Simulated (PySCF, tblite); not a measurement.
# C5H10F2SeSi: geometry, infrared bands and NMR shifts

Aim: predict the infrared bands and NMR shifts of C5H10F2SeSi (`FC(F)[C@@H]1[SiH2]CCC[Se]1`).

The runs use tblite 0.8.0 and PySCF 2.14.0, with density-fitted response routines of our own; the level of theory stands in each step. All values are computed, except where a source is named. Atoms count from 0, in the outputs and in this text.

## Step 1: The starting structure

19 atoms, charge 0, multiplicity 1; geometry from: force field or distance geometry start.

Bonds of the start (Å): F0–C1 1.39, C1–F2 1.40, C1–C3 1.53, C3–Si4 1.88, Si4–C5 1.87, C5–C6 1.53, C6–C7 1.54, C7–Se8 1.96, Se8–C3 1.94, C1–H9 1.10, C3–H10 1.12, Si4–H11 1.47, Si4–H12 1.47, C5–H13 1.11, C5–H14 1.12, C6–H15 1.10, C6–H16 1.11, C7–H17 1.11, C7–H18 1.11.

## Step 2: Geometry optimisation with GFN2-xTB

Job settings and geometry (Å):

```
{"job": {"kind": "relax", "xc": "GFN2-xTB", "basis": "xTB"}, "charge": 0, "multiplicity": 1}
F      3.431100     1.213100    -0.116600
C      2.705800     0.051800    -0.328200
F      3.328900    -0.973800     0.398700
C      1.266900     0.239200     0.141900
Si     0.261500    -1.324000    -0.126800
C     -1.486200    -0.961200     0.438700
C     -2.043400     0.308400    -0.217500
C     -1.254600     1.574500     0.167300
Se     0.428700     1.693800    -0.827200
H      2.731500    -0.204500    -1.396300
H      1.257900     0.466800     1.233800
H      0.818600    -2.444900     0.638400
H      0.247000    -1.645700    -1.558100
H     -2.118600    -1.828800     0.177000
H     -1.483000    -0.839100     1.548400
H     -2.070600     0.188600    -1.306900
H     -3.093200     0.433000     0.131600
H     -1.871000     2.453800    -0.103000
H     -1.067200     1.608400     1.262300
```

The run is started by

```sh
$ OMP_NUM_THREADS=1 python probes_run.py task.json out
```

One launch serves the whole session: the jobs run in the order shown.

Standard output:

```text
step      E/eV     max force
  0    -820.80882    1.546
  1    -820.93243    0.771
  2    -820.98015    0.363
  3    -820.99392    0.316
  4    -821.00620    0.171
  5    -821.01028    0.125
  6    -821.01354    0.144
  7    -821.01530    0.141
  8    -821.01698    0.101
  9    -821.01820    0.095
 10    -821.01936    0.089
 11    -821.02051    0.097
 12    -821.02157    0.087
 13    -821.02229    0.055
 14    -821.02273    0.048
 15    -821.02310    0.065
 16    -821.02355    0.080
 17    -821.02406    0.075
 18    -821.02457    0.051
 19    -821.02502    0.047
 20    -821.02542    0.040
 21    -821.02577    0.048
 22    -821.02605    0.039
 23    -821.02628    0.032
 24    -821.02649    0.032
 25    -821.02671    0.040
 26    -821.02694    0.040
 27    -821.02711    0.029
 28    -821.02723    0.029
 29    -821.02731    0.026
 30    -821.02740    0.024
 31    -821.02750    0.024
 32    -821.02760    0.019
 33    -821.02768    0.019
 34    -821.02776    0.023
 35    -821.02785    0.022
 36    -821.02798    0.026
 37    -821.02813    0.026
 38    -821.02826    0.024
 39    -821.02835    0.023
 40    -821.02845    0.023
 41    -821.02857    0.032
 42    -821.02870    0.030
 43    -821.02881    0.020
 44    -821.02890    0.021
 45    -821.02897    0.020
 46    -821.02906    0.020
 47    -821.02915    0.026
 48    -821.02924    0.025
 49    -821.02933    0.021
 50    -821.02944    0.023
 51    -821.02955    0.023
 52    -821.02964    0.026
 53    -821.02970    0.022
 54    -821.02974    0.016
 55    -821.02978    0.016
 56    -821.02983    0.013
 57    -821.02986    0.016
 58    -821.02989    0.015
 59    -821.02991    0.014
 60    -821.02994    0.015
 61    -821.02997    0.015
 62    -821.02998    0.011
 63    -821.03000    0.007
```

Along the way: (not every step is listed)

| step | energy from step 0 (eV) | largest force (eV/Å) |
| --- | --- | --- |
| 0 | 0.0000 | 1.5460 |
| 1 | -0.1236 | 0.7713 |
| 2 | -0.1713 | 0.3626 |
| 3 | -0.1851 | 0.3165 |
| 4 | -0.1974 | 0.1709 |
| 5 | -0.2015 | 0.1255 |
| 6 | -0.2047 | 0.1443 |
| 7 | -0.2065 | 0.1411 |
| 8 | -0.2082 | 0.1010 |
| 13 | -0.2135 | 0.0547 |
| 18 | -0.2158 | 0.0506 |
| 23 | -0.2175 | 0.0324 |
| 28 | -0.2184 | 0.0290 |
| 33 | -0.2189 | 0.0186 |
| 38 | -0.2194 | 0.0240 |
| 43 | -0.2200 | 0.0205 |
| 48 | -0.2204 | 0.0253 |
| 53 | -0.2209 | 0.0220 |
| 58 | -0.2211 | 0.0147 |
| 59 | -0.2211 | 0.0140 |
| 60 | -0.2211 | 0.0149 |
| 61 | -0.2212 | 0.0149 |
| 62 | -0.2212 | 0.0114 |
| 63 | -0.2212 | 0.0073 |

Close pairs (by a distance rule), those that changed most:

| bond | before (Å) | after (Å) | change (Å) |
| --- | --- | --- | --- |
| C1–F2 | 1.403 | 1.361 | -0.042 |
| C3–Se8 | 1.938 | 1.977 | +0.039 |
| C3–Si4 | 1.878 | 1.911 | +0.033 |
| Si4–C5 | 1.872 | 1.903 | +0.030 |
| F0–C1 | 1.385 | 1.356 | -0.029 |
| C1–C3 | 1.525 | 1.501 | -0.025 |
| C5–H14 | 1.116 | 1.092 | -0.024 |
| C3–H10 | 1.115 | 1.093 | -0.022 |

The final coordinates are the input of the step that follows.

## Step 3: Harmonic vibrations with GFN2-xTB

Job settings and geometry (Å):

```
{"job": {"kind": "ir", "xc": "GFN2-xTB", "basis": "xTB"}, "charge": 0, "multiplicity": 1}
F      3.479479     1.124983    -0.030310
C      2.695830     0.064083    -0.345828
F      3.313835    -1.022960     0.190768
C      1.307696     0.210416     0.204836
Si     0.273276    -1.367868    -0.094646
C     -1.504533    -0.956739     0.444445
C     -2.078653     0.297687    -0.212283
C     -1.308044     1.559295     0.141795
Se     0.447663     1.720127    -0.738730
H      2.719570    -0.049255    -1.440333
H      1.377827     0.483677     1.261156
H      0.826578    -2.451186     0.717726
H      0.327753    -1.652723    -1.532525
H     -2.147677    -1.803760     0.206603
H     -1.543650    -0.834774     1.528969
H     -2.095728     0.173675    -1.297142
H     -3.112846     0.435339     0.118993
H     -1.853295     2.447708    -0.184278
H     -1.134885     1.631527     1.218129
```

Standard output:

```text
mode    cm-1     km/mol
  1      46.5      1.70
  2      54.7      0.21
  3     110.3      0.31
  4     126.4      1.04
  5     155.5      3.51
  6     227.9      3.44
  7     237.5      1.32
  8     273.0      0.66
  9     333.2      9.40
 10     373.4     20.75
 11     412.9      3.05
 12     478.0     57.17
 13     502.1      9.47
 14     538.4      8.05
 15     576.2      8.87
 16     660.1     70.61
 17     692.7     52.22
 18     718.1     52.37
 19     745.4    217.17
 20     762.9     71.56
 21     793.6     75.98
 22     822.8     69.83
 23     934.0      3.24
 24     973.4      6.50
 25    1003.2     65.36
 26    1007.3    175.55
 27    1055.8     12.97
 28    1089.3     20.31
 29    1109.5    121.07
 30    1114.2      1.76
 31    1155.9      9.97
 32    1175.2     27.30
 33    1210.6      4.96
 34    1242.7     23.86
 35    1271.4     14.76
 36    1297.3      7.08
 37    1313.2     53.25
 38    1338.0      1.98
 39    1423.3      3.65
 40    1471.9      2.85
 41    1482.8      3.57
 42    2250.0    245.36
 43    2286.0    318.64
 44    2894.2     33.85
 45    2930.2     16.37
 46    2939.6     40.08
 47    2945.7     14.61
 48    2964.9     16.98
 49    2966.7     22.41
 50    2982.0     42.95
 51    2998.3     29.92
```

The strongest bands and the atoms that carry them (share of the mass-weighted mode):

| cm⁻¹ | km/mol | atoms |
| --- | --- | --- |
| 660 | 70.6 | H12 42 %, H11 19 %, C5 17 % |
| 745 | 217.2 | H12 43 %, H11 40 %, Si4 12 % |
| 763 | 71.6 | C3 26 %, H12 15 % |
| 794 | 76.0 | C3 29 %, Si4 14 %, H10 11 % |
| 1007 | 175.6 | C1 59 %, F2 25 % |
| 1110 | 121.1 | C1 42 %, C3 26 %, H10 13 %, H9 11 % |
| 2250 | 245.4 | H12 97 % |
| 2286 | 318.6 | H11 97 % |

## Step 4: NMR shieldings: PBE0/pcSseg-1

Settings changed since step 3:

```diff
@@ -1,2 +1,2 @@
-{"job": {"kind": "ir", "xc": "GFN2-xTB", "basis": "xTB"}, "charge": 0, "multiplicity": 1}
+{"job": {"kind": "nmr", "xc": "PBE0", "basis": "pcSseg-1"}, "charge": 0, "multiplicity": 1}
 F      3.479479     1.124983    -0.030310
```

With the program's defaults for keys left out, this is: GIAO PBE0/pcSseg-1 NMR shielding, non-relativistic, gas phase.

Standard output:

```text
coarse grid: 74968 points
cycle   1  E = -3086.0545485233  dE =  1.307e-02  |g| = 9.679e-01  |ddm| = 4.060e+00
cycle   2  E = -3085.9829891472  dE =  7.156e-02  |g| = 1.077e+00  |ddm| = 1.027e+00
cycle   3  E = -3086.1510978196  dE = -1.681e-01  |g| = 1.868e-01  |ddm| = 7.215e-01
cycle   4  E = -3086.1565275370  dE = -5.430e-03  |g| = 4.940e-02  |ddm| = 1.564e-01
cycle   5  E = -3086.1569440314  dE = -4.165e-04  |g| = 1.628e-02  |ddm| = 5.134e-02
cycle   6  E = -3086.1570131781  dE = -6.915e-05  |g| = 2.290e-03  |ddm| = 1.757e-02
cycle   7  E = -3086.1570143482  dE = -1.170e-06  |g| = 8.600e-04  |ddm| = 3.515e-03
final grid: 157968 points
cycle   8  E = -3086.1569954893  dE =  1.957e-08  |g| = 1.150e-03  |ddm| = 3.581e-03
cycle   9  E = -3086.1569951377  dE =  3.517e-07  |g| = 1.668e-03  |ddm| = 2.628e-03
cycle  10  E = -3086.1569958227  dE = -6.850e-07  |g| = 1.309e-04  |ddm| = 1.553e-03
cycle  11  E = -3086.1569958260  dE = -3.277e-09  |g| = 1.754e-05  |ddm| = 1.214e-04
cycle  12  E = -3086.1569958261  dE = -6.639e-11  |g| = 5.997e-06  |ddm| = 2.418e-05
converged SCF energy = -3086.1569958261

GIAO shielding tensors (ppm)
atom      isotropic    diamagn.    paramagn.     s11        s22        s33       span
  0 F      292.526     469.776    -177.250    202.764    322.053    352.763    149.999
  1 C       64.321     241.046    -176.726     40.200     75.120     77.643     37.443
  2 F      295.298     471.196    -175.898    191.073    332.820    362.003    170.930
  3 C      153.742     253.821    -100.079    126.889    154.108    180.228     53.338
  4 Si     399.101     879.721    -480.620    377.079    404.462    415.763     38.684
  5 C      175.187     251.873     -76.686    159.118    178.446    187.997     28.879
  6 C      154.580     246.134     -91.554    137.242    158.578    167.921     30.679
  7 C      150.353     247.549     -97.196    139.698    150.461    160.900     21.202
  8 Se    1525.893    2998.327   -1472.434   1202.549   1479.962   1895.169    692.620
  9 H       25.759      28.310      -2.551     23.795     24.852     28.630      4.836
 10 H       28.760      31.572      -2.811     25.095     27.390     33.797      8.702
 11 H       27.311      29.002      -1.692     22.958     25.626     33.348     10.390
 12 H       27.527      29.132      -1.605     24.515     25.698     32.367      7.852
 13 H       30.663      29.531       1.132     25.390     27.762     38.837     13.447
 14 H       30.986      31.214      -0.228     27.403     28.253     37.302      9.899
 15 H       29.845      29.970      -0.124     26.564     28.077     34.895      8.330
 16 H       29.223      28.583       0.639     23.130     27.431     37.107     13.977
 17 H       29.145      29.600      -0.455     22.406     27.532     37.498     15.092
 18 H       29.055      30.717      -1.662     23.506     27.782     35.875     12.369
```

It took 1.7 min on 1 thread of Arm Neoverse N1, shared host; peak memory 1 GiB.

The references, computed at this level on geometries of the same kind, shield at (ppm): 1H TMS 31.72, 13C TMS 186.9, 29Si TMS 349.2, 19F CFCl3 170.9, 77Se Me2Se 1758. Their shielding less the atom's gives the shift. The references are single molecules in the gas phase, so shifts against H2O, NH3, PH3, H3PO4 or CFCl3 are not on the usual liquid scales and can be off by tens of ppm.

| atoms | environment | σ (ppm) | δ (ppm) |
| --- | --- | --- | --- |
| C1 | sp3 CH bonded to 2 F | 64.3 | 122.6 |
| C7 | sp3 CH2 bonded to Se | 150.4 | 36.6 |
| C3 | sp3 CH bonded to Se and Si | 153.7 | 33.2 |
| C6 | sp3 CH2 in a ring | 154.6 | 32.3 |
| C5 | sp3 CH2 bonded to Si | 175.2 | 11.7 |
| H9 | hydrogen on an sp3 CH bonded to 2 F | 25.76 | 5.96 |
| H11 | hydrogen on a silicon bonded to 2 C, in a 6-membered ring | 27.31 | 4.41 |
| H12 | hydrogen on a silicon bonded to 2 C, in a 6-membered ring | 27.53 | 4.19 |
| H10 | hydrogen on an sp3 CH bonded to Se and Si | 28.76 | 2.96 |
| H18 | hydrogen on an sp3 CH2 bonded to Se | 29.05 | 2.66 |
| H17 | hydrogen on an sp3 CH2 bonded to Se | 29.14 | 2.57 |
| H16 | hydrogen on an sp3 CH2 in a ring | 29.22 | 2.49 |
| H15 | hydrogen on an sp3 CH2 in a ring | 29.85 | 1.87 |
| H13 | hydrogen on an sp3 CH2 bonded to Si | 30.66 | 1.05 |
| H14 | hydrogen on an sp3 CH2 bonded to Si | 30.99 | 0.73 |
| F0 | fluorine of a CF2 group | 292.5 | -121.6 |
| F2 | fluorine of a CF2 group | 295.3 | -124.4 |
| Si4 | silicon bonded to 2 C, 2 H, in a 6-membered ring | 399.1 | -49.9 |
| Se8 | selenium bonded to 2 C, in a 6-membered ring | 1526 | 232 |

The run also stored atomic charges by several schemes (e):

| atoms | Mulliken | IAO | Hirshfeld | ESP fit |
| --- | --- | --- | --- | --- |
| F0 | -0.30 | -0.30 | -0.11 | -0.21 |
| C1 | 0.59 | 0.45 | 0.13 | 0.44 |
| F2 | -0.30 | -0.31 | -0.10 | -0.22 |
| C3 | -0.64 | -0.52 | -0.16 | -0.70 |
| Si4 | 0.72 | 0.75 | 0.32 | 0.53 |
| C5 | -0.54 | -0.54 | -0.16 | -0.40 |
| C6 | -0.20 | -0.25 | -0.07 | 0.33 |
| C7 | -0.28 | -0.36 | -0.08 | -0.41 |
| Se8 | -0.06 | 0.13 | 0.05 | -0.07 |

Mayer bond orders: F0–C1 0.96, C1–F2 0.93, C1–C3 1.00, C3–Si4 0.79, Si4–C5 0.92, C5–C6 1.04, C6–C7 1.00, C7–Se8 1.02, Se8–C3 0.99.

Ring of atoms C3, Si4, C5, C6, C7, Se8: NICS(0) -3.0, NICS(1) -2.1, NICS(1)zz 4.9 ppm (means of both faces).

## Step 5: What came out

| quantity | value |
| --- | --- |
| strongest single infrared mode (GFN2-xTB) | 2286 cm⁻¹, 319 km/mol |
| zero-point energy (GFN2-xTB) | 86.4 kcal/mol |
| 13C shifts against TMS (PBE0/pcSseg-1) | 122.6, 36.6, 33.2, 32.3, 11.7 ppm |
| 1H shifts against TMS (PBE0/pcSseg-1) | 5.96, 4.41, 4.19, 2.96, 2.66, 2.57, 2.49, 1.87, 1.05, 0.73 ppm |
| 19F shifts against CFCl3 (PBE0/pcSseg-1) | -121.6, -124.4 ppm |
| 29Si shifts against TMS (PBE0/pcSseg-1) | -49.9 ppm |
| 77Se shifts against Me2Se (PBE0/pcSseg-1) | 232 ppm |

What this shows: The optimisation took 63 steps and gained 0.221 eV; among the close pairs (by a distance rule), C1–F2 changed most, from 1.403 to 1.361 Å. All 51 modes are real, so the xTB geometry is a minimum. The strongest single mode, at 2286 cm⁻¹, moves mainly H11. GFN2-xTB is a fitted tight-binding method: band positions and strengths are rough. Its intensities can rank the bands wrongly. H9 (hydrogen on an sp3 CH bonded to 2 F) lies farthest downfield among hydrogen, at 5.96 ppm; its carbon carries F, which withdraws density. At PBE0/pcSseg-1: The largest span, 693 ppm, is at Se8, where the paramagnetic term is -1472 ppm. Spin-orbit coupling is left out, which matters for shieldings and couplings at and beside the heavy atoms.
